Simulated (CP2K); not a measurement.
# GFN2-xTB run of GaSiH4F (SMILES [F][GaH][SiH3])

What is the vertical ionisation energy of GaSiH4F at GFN2-xTB? 

The calculation is run with CP2K 2026.2.

6 further runs of the same task are left out: 2 that didn't finish, 4 set aside as unsound or not needed.

**1. Starting point**

GaSiH4F: 7 atoms, total charge 0, spin state singlet. SMILES: `[F][GaH][SiH3]`. Geometry: relaxed at PBE0-D4/def2-TZVP.

Bond lengths: F1–Ga2 1.766 Å, Ga2–Si3 2.406 Å, Ga2–H4 1.565 Å, Si3–H5 1.487 Å, Si3–H6 1.487 Å, Si3–H7 1.487 Å. Angles: F1–Ga2–Si3 112.7°, F1–Ga2–H4 112.3°, Si3–Ga2–H4 135.0°, Ga2–Si3–H5 109.4°, Ga2–Si3–H6 111.2°, Ga2–Si3–H7 109.6°, H5–Si3–H6 108.8°, H5–Si3–H7 108.9°, H6–Si3–H7 108.9°.

**2. A single-point energy at GFN2-xTB**

The input, mol.inp:

```
&FORCE_EVAL
    METHOD QUICKSTEP
    &DFT
        CHARGE 0
        MULTIPLICITY 1
        &QS
            METHOD XTB
            EPS_DEFAULT 1.0E-10
            &XTB
                GFN_TYPE TBLITE
                &TBLITE
                    METHOD GFN2
                &END TBLITE
                CHECK_ATOMIC_CHARGES F
            &END XTB
        &END QS
        &POISSON
            PERIODIC NONE
            POISSON_SOLVER ANALYTIC
        &END POISSON
        # self-consistent field
        &SCF
            SCF_GUESS ATOMIC
            EPS_SCF 1.0E-06
            MAX_SCF 150
            ADDED_MOS 2
            &DIAGONALIZATION
                ALGORITHM STANDARD
            &END DIAGONALIZATION
            &MIXING
                METHOD DIRECT_P_MIXING
                ALPHA 0.4
            &END MIXING
            &SMEAR ON
                METHOD FERMI_DIRAC
                ELECTRONIC_TEMPERATURE [K] 300
            &END SMEAR
        &END SCF
        &PRINT
            &MOMENTS
                PERIODIC F
                REFERENCE COM
                MAX_MOMENT 1
            &END MOMENTS
            &MO ON
                ENERGIES T
                OCCUPATION_NUMBERS T
                NDIGITS 6
                &EACH
                    QS_SCF 0
                &END EACH
                ADD_LAST NUMERIC
            &END MO
            &HIRSHFELD OFF
            &END HIRSHFELD
        &END PRINT
    &END DFT
    # structure
    &SUBSYS
        # vacuum box
        &CELL
            ABC [angstrom] 12.4 14.1 14.4
            PERIODIC NONE
        &END CELL
        &COORD
            F      0.231600    -2.152100     1.342200
            Ga     0.019100    -0.400000     1.279300
            Si    -0.029700     0.450800    -0.970800
            H     -0.096900     0.235400     2.704700
            H     -1.196100    -0.125700    -1.691600
            H     -0.144400     1.933400    -0.983000
            H      1.216400     0.058100    -1.680800
        &END COORD
        &TOPOLOGY
            &CENTER_COORDINATES
            &END CENTER_COORDINATES
        &END TOPOLOGY
    &END SUBSYS
&END FORCE_EVAL

&GLOBAL
    PROJECT_NAME mol
    RUN_TYPE ENERGY
    PRINT_LEVEL MEDIUM
&END GLOBAL
```

On the command line:

```console
$ OMP_NUM_THREADS=1 cp2k.psmp -i mol.inp -o mol.out
```

The program printed (excerpt; [...] marks lines left out):

```text
CP2K| version string:                                       CP2K version 2026.2
[...]
 GLOBAL| Method name                                                        CP2K
[...]
 GLOBAL| Run type                                                         ENERGY
[...]
                             - Atoms:                                          7
[...]
                             - Spherical basis functions:                     26
[...]
 Number of electrons:                                                         18
[...]
  *** SCF run converged in    16 steps ***
[...]
  Fermi energy:                                                -0.27244678518604
[...]
 TB_DIPOLE| Moment [Debye]         -0.29218098       3.08406255      -3.11436065
 TB_DIPOLE| Derivative [a.u.]       0.00000000       0.00000000       0.00000000
[...]
 ENERGY| Total FORCE_EVAL ( QS ) energy [hartree]             -9.764034867368812
[...]
```

Run time: 1.7 s. Hardware: 1 thread of Intel Xeon at 2.50GHz (Skylake/Cascade Lake), shared host; peak memory 0.18 GiB.

**3. The doublet cation at the same level**

The input, job.inp:

```
&global
  project_name job
  run_type ENERGY
  print_level MEDIUM
&end global
&force_eval
  method Quickstep
  &dft
    charge 1
    multiplicity 2
    uks T
    # Quickstep
    &qs
      method XTB
      eps_default 1.0E-10
      &xtb
        gfn_type TBLITE
        &tblite
          method GFN2
        &end tblite
        check_atomic_charges F
      &end xtb
    &end qs
    &poisson
      periodic NONE
      poisson_solver ANALYTIC
    &end poisson
    # SCF settings
    &scf
      scf_guess ATOMIC
      eps_scf 1.0E-06
      max_scf 150
      added_mos 2
      &diagonalization
        algorithm STANDARD
      &end diagonalization
      &mixing
        method DIRECT_P_MIXING
        alpha 0.4
      &end mixing
      &smear ON
        method FERMI_DIRAC
        electronic_temperature [K] 300
        fixed_magnetic_moment 1.0
      &end smear
    &end scf
    # extra output
    &print
      &moments
        periodic F
        reference COM
        max_moment 1
      &end moments
      &mo ON
        energies T
        occupation_numbers T
        ndigits 6
        &each
          qs_scf 0
        &end each
        add_last NUMERIC
      &end mo
      &hirshfeld OFF
      &end hirshfeld
    &end print
  &end dft
  # structure
  &subsys
    &cell
      abc [angstrom] 12.4 14.1 14.4
      periodic NONE
    &end cell
    &coord
      F      0.231600    -2.152100     1.342200
      Ga     0.019100    -0.400000     1.279300
      Si    -0.029700     0.450800    -0.970800
      H     -0.096900     0.235400     2.704700
      H     -1.196100    -0.125700    -1.691600
      H     -0.144400     1.933400    -0.983000
      H      1.216400     0.058100    -1.680800
    &end coord
    &topology
      &center_coordinates
      &end center_coordinates
    &end topology
  &end subsys
&end force_eval
```

On the command line:

```console
$ OMP_NUM_THREADS=1 cp2k.psmp -i job.inp > job.out 2>&1
```

The program printed (excerpt; [...] marks lines left out):

```text
CP2K| version string:                                       CP2K version 2026.2
[...]
 GLOBAL| Method name                                                        CP2K
[...]
 GLOBAL| Run type                                                         ENERGY
[...]
                             - Atoms:                                          7
[...]
                             - Spherical basis functions:                     26
[...]
 Number of electrons:                                                          9
[...]
 *** WARNING in qs_mo_occupation.F:754 :: Fermi-Dirac smearing includes ***
 *** the last MO => Add more MOs for proper smearing.                   ***
 *** WARNING in qs_mo_occupation.F:754 :: Fermi-Dirac smearing includes ***
 *** the last MO => Add more MOs for proper smearing.                   ***
[...]
  *** SCF run converged in    29 steps ***
[...]
  Fermi energy:                                                -0.55387396758226
[...]
 TB_DIPOLE| Moment [Debye]         -0.60200992       5.86602987      -4.63837274
 TB_DIPOLE| Derivative [a.u.]       0.00000000       0.00000000       0.00000000
[...]
 ENERGY| Total FORCE_EVAL ( QS ) energy [hartree]             -9.276429022138899
[...]
```

Wall time 1.9 s (1 thread of Intel Xeon at 2.50GHz (Skylake/Cascade Lake), shared host); peak memory 0.19 GiB.

**4. Outcome**

Level: GFN2-xTB.

```
                                                  quantity         value
                             singlet GaSiH4F: total energy   -9.76403 Eh
singlet GaSiH4F: dipole moment (from atomic charges alone)        4.39 D
                              singlet GaSiH4F: HOMO energy     -10.53 eV
                              singlet GaSiH4F: LUMO energy      -6.52 eV
                            singlet GaSiH4F: HOMO–LUMO gap       4.01 eV
                        singlet GaSiH4F: dispersion energy  -8.46 kJ/mol
                              doublet cation: total energy   -9.27643 Eh
        doublet cation: HOMO energy (highest over α and β)     -16.55 eV
         doublet cation: LUMO energy (lowest over α and β)     -16.04 eV
                         doublet cation: dispersion energy  -6.24 kJ/mol
        vertical ionisation energy (to the doublet cation)     13.268 eV
```

What this shows: Removing an electron at fixed nuclei costs 13.27 eV (306 kcal/mol). xTB total energies overstate such differences by several eV unless an empirical shift is taken off; none is applied here. The dipole (singlet GaSiH4F) comes from point charges on the atoms alone, without atomic dipoles, so it is partial.
